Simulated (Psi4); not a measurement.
# HF/cc-pVDZ run of SiCNClF2 (SMILES N#C[Si](F)(F)Cl)

What is the vertical ionisation energy of SiCNClF2 at HF/cc-pVDZ? 

The results are computed with Psi4 1.11.

1 further run of the same task is left out (set aside as unsound or not needed).

**1. The molecule**

SiCNClF2: 6 atoms, total charge 0, spin state singlet. SMILES: `N#C[Si](F)(F)Cl`. The coordinates come from a PBE0-D4/def2-TZVP relaxation.

Bond lengths: N1–C2 1.150 Å, C2–Si3 1.827 Å, Si3–F4 1.567 Å, Si3–F5 1.567 Å, Si3–Cl6 1.998 Å. Angles: N1–C2–Si3 179.1°, C2–Si3–F4 108.2°, C2–Si3–F5 108.2°, C2–Si3–Cl6 110.3°, F4–Si3–F5 108.8°, F4–Si3–Cl6 110.6°, F5–Si3–Cl6 110.6°.

**2. Energy and forces at HF/cc-pVDZ**

job.dat

```
memory 1600 MB

molecule {
  0 1
  N      1.925400    -1.092200     1.077400
  C      1.030100    -0.609300     0.540000
  Si    -0.394400     0.176700    -0.290300
  F     -1.487900    -0.920300    -0.527700
  F      0.087600     0.719200    -1.679000
  Cl    -1.118900     1.661900     0.833400
  symmetry c1
  no_reorient
  no_com
}

set {
  basis         cc-pVDZ
  reference     rhf
  puream        true
  e_convergence 1e-09
  d_convergence 1e-08
  scf_type      pk
}

E, wfn = gradient('scf', return_wfn=True)
oeprop(wfn, 'QUADRUPOLE', 'DIPOLE', 'MULLIKEN_CHARGES')
print_variables()
```

On the command line:

```
$ psi4 -n 1 job.dat job.out
```

job.out:

```text
[...]
  Running in c1 symmetry.
[...]
  Nuclear repulsion =  351.977762816507550
[...]
  Multiplicity = 1
[...]
  Nalpha       = 31
  Nbeta        = 31
[...]
    Number of basis functions: 92
[...]
   @RHF iter   1: -1039.70843872452087   -1.03069e+00   5.23543e-03 DIIS/ADIIS
[...]
   @RHF iter  13: -1039.81134173958981   -8.64020e-12   5.46345e-09 DIIS
[...]
    Orbital Energies [Eh]
    ---------------------
    Doubly Occupied:
       1A   -104.880720     2A    -68.982218     3A    -26.353566
       4A    -26.353525     5A    -15.631704     6A    -11.296394
       7A    -10.610538     8A     -8.077674     9A     -8.074797
      10A     -8.074782    11A     -6.317413    12A     -4.426382
      13A     -4.425524    14A     -4.424148    15A     -1.671049
      16A     -1.649728    17A     -1.260566    18A     -1.163350
      19A     -0.871613    20A     -0.782222    21A     -0.769456
      22A     -0.745214    23A     -0.712695    24A     -0.702279
      25A     -0.693730    26A     -0.617695    27A     -0.583350
      28A     -0.534780    29A     -0.528116    30A     -0.512194
      31A     -0.505017
[...]
  @RHF Final Energy: -1039.81134173958981
   => Energetics <=
    Nuclear Repulsion Energy =            351.9777628165075498
    One-Electron Energy =               -2139.1133315583879266
    Two-Electron Energy =                 747.3242270022907405
    Total Energy =                      -1039.8113417395898068
[...]
  -Total Gradient:
     Atom            X                  Y                   Z
    ------   -----------------  -----------------  -----------------
       1        0.028131745543    -0.015151295294     0.016911941898
       2       -0.035598679036     0.019520541399    -0.020895011283
       3       -0.008911206462    -0.005919643030    -0.020842478075
       4        0.020183040680     0.019706148053     0.004778507382
       5       -0.008282556477    -0.009916161435     0.025646355619
       6        0.004477655764    -0.008239589689    -0.005599315550
[...]
 Multipole Moments:
 ------------------------------------------------------------------------------------
     Multipole            Electronic (a.u.)      Nuclear  (a.u.)        Total (a.u.)
 ------------------------------------------------------------------------------------
 L = 1.  Multiply by 2.5417464519 to convert [e a0] to [Debye]
 Dipole X            :         32.4944559          -33.0460187           -0.5515628
 Dipole Y            :        -32.8163693           33.2875257            0.4711564
 Dipole Z            :         -2.0216475            1.9371583           -0.0844892
 Magnitude           :                                                    0.7303070
 L = 2.  Multiply by 1.3450342976 to convert [e a0^2] to [Debye ang]
 Quadrupole XX       :       -308.2627831          270.5836007          -37.6791824
 Quadrupole XY       :        137.1415549         -136.3525804            0.7889746
[...]
  Mulliken Charges: (a.u.)
   Center  Symbol    Alpha    Beta     Spin     Total
       1     N     3.54575  3.54575  0.00000 -0.09151
       2     C     3.10666  3.10666  0.00000 -0.21332
       3    SI     6.36660  6.36660  0.00000  1.26680
       4     F     4.69001  4.69001  0.00000 -0.38002
       5     F     4.68998  4.68998  0.00000 -0.37996
       6    CL     8.60099  8.60099  0.00000 -0.20199
   Total alpha = 31.00000, Total beta = 31.00000, Total charge =  0.00000
  Variable Map:
  ----------------------------------------------------------------------------
[...]
```

It took 38 s on 1 thread of Intel Xeon 6975P-C (Granite Rapids), shared host; peak memory 0.41 GiB.

**3. The doublet cation at the same level**

job.in

```
memory 1600 MB

molecule {
  1 2
  N      3.63847868    -2.06395887     2.03599093
  C      1.94660688    -1.15141013     1.02045211
  Si    -0.74530798     0.33391461    -0.54858749
  F     -2.81172350    -1.73911495    -0.99720848
  F      0.16554001     1.35909103    -3.17285016
  Cl    -2.11441456     3.14053585     1.57489775
  units au
  symmetry c1
  no_reorient
  no_com
}

set {
  basis cc-pVDZ
  reference uhf
  puream true
  e_convergence 1e-09
  d_convergence 1e-08
  scf_type pk
  maxiter 100
}

gradient("scf")
```

On the command line:

```
$ psi4 -i job.in -o job.out -n 1
```

job.out:

```text
[...]
  Running in c1 symmetry.
[...]
  Nuclear repulsion =  351.977763021774024
[...]
  Multiplicity = 2
[...]
  Nalpha       = 31
  Nbeta        = 30
[...]
    Number of basis functions: 92
[...]
   @UHF iter   1: -1039.17864146381862   -5.00897e-01   5.59283e-03 ADIIS/DIIS
[...]
   @UHF iter  30: -1039.34843220378229   -1.47793e-11   5.38409e-09 DIIS
[...]
   @S^2 Observed:                8.444622467E-01
[...]
    Orbital Energies [Eh]
    ---------------------
    Alpha Occupied:
       1A   -105.280143     2A    -69.208052     3A    -26.549157
       4A    -26.549117     5A    -15.831556     6A    -11.479427
       7A    -11.007212     8A     -8.491847     9A     -8.468635
      10A     -8.465658    11A     -6.544665    12A     -4.653174
      13A     -4.652594    14A     -4.651028    15A     -1.863023
      16A     -1.840887    17A     -1.557165    18A     -1.461566
      19A     -1.084603    20A     -0.988660    21A     -0.974042
      22A     -0.960899    23A     -0.939046    24A     -0.908349
      25A     -0.898923    26A     -0.884963    27A     -0.876251
      28A     -0.863067    29A     -0.779181    30A     -0.712338
      31A     -0.705500
[...]
  @UHF Final Energy: -1039.34843220378229
   => Energetics <=
    Nuclear Repulsion Energy =            351.9777630217740239
    One-Electron Energy =               -2123.6871123749447179
    Two-Electron Energy =                 732.3609171493882286
    Total Energy =                      -1039.3484322037825223
  UHF NO Occupations:
  HONO-2 :   29  A 1.9867944
  HONO-1 :   30  A 1.9694141
[...]
 Multipole Moments:
 ------------------------------------------------------------------------------------
     Multipole            Electronic (a.u.)      Nuclear  (a.u.)        Total (a.u.)
 ------------------------------------------------------------------------------------
 L = 1.  Multiply by 2.5417464519 to convert [e a0] to [Debye]
 Dipole X            :         31.2391338          -33.0460186           -1.8068849
 Dipole Y            :        -30.7567191           33.2875258            2.5308068
 Dipole Z            :         -0.8103704            1.9371583            1.1267879
 Magnitude           :                                                    3.3074865
[...]
  -Total Gradient:
     Atom            X                  Y                   Z
    ------   -----------------  -----------------  -----------------
       1        0.008952155117    -0.005022441428     0.005092671010
       2        0.000279245392    -0.010288052722    -0.014249450668
       3       -0.056241750545     0.090503037161     0.051703588097
       4        0.019384905451    -0.001886437444    -0.005968588762
       5        0.002699739845    -0.019251118354     0.006291138869
       6        0.024925704744    -0.054054987210    -0.042869358549
[...]
```

Wall time 39 s (1 thread of Intel Xeon 6975P-C (Granite Rapids), shared host); peak memory 0.43 GiB.

**4. Results**

Level: HF/cc-pVDZ.

```
                                          quantity           value
                    singlet SiCNClF2: total energy  -1039.81134 Eh
                   singlet SiCNClF2: dipole moment          1.86 D
                     singlet SiCNClF2: HOMO energy       -13.74 eV
                     singlet SiCNClF2: LUMO energy         2.67 eV
                   singlet SiCNClF2: HOMO–LUMO gap        16.41 eV
        singlet SiCNClF2: largest force on an atom      2.348 eV/Å
                      doublet cation: total energy  -1039.34843 Eh
doublet cation: HOMO energy (highest over α and β)       -18.47 eV
 doublet cation: LUMO energy (lowest over α and β)       -11.19 eV
                              doublet cation: ⟨S²⟩           0.844
          doublet cation: largest force on an atom      6.090 eV/Å
vertical ionisation energy (to the doublet cation)       12.596 eV
```

The vertical ionisation energy comes to 12.60 eV (290 kcal/mol). The largest force (singlet SiCNClF2) is 2.35 eV/Å: the shape isn't a stationary point for this species at this level. The negative HOMO energy of the first species, 13.74 eV, lies 1.15 eV above that difference. Mulliken charges (singlet SiCNClF2) run from -0.38 on F4 to +1.27 on Si3.
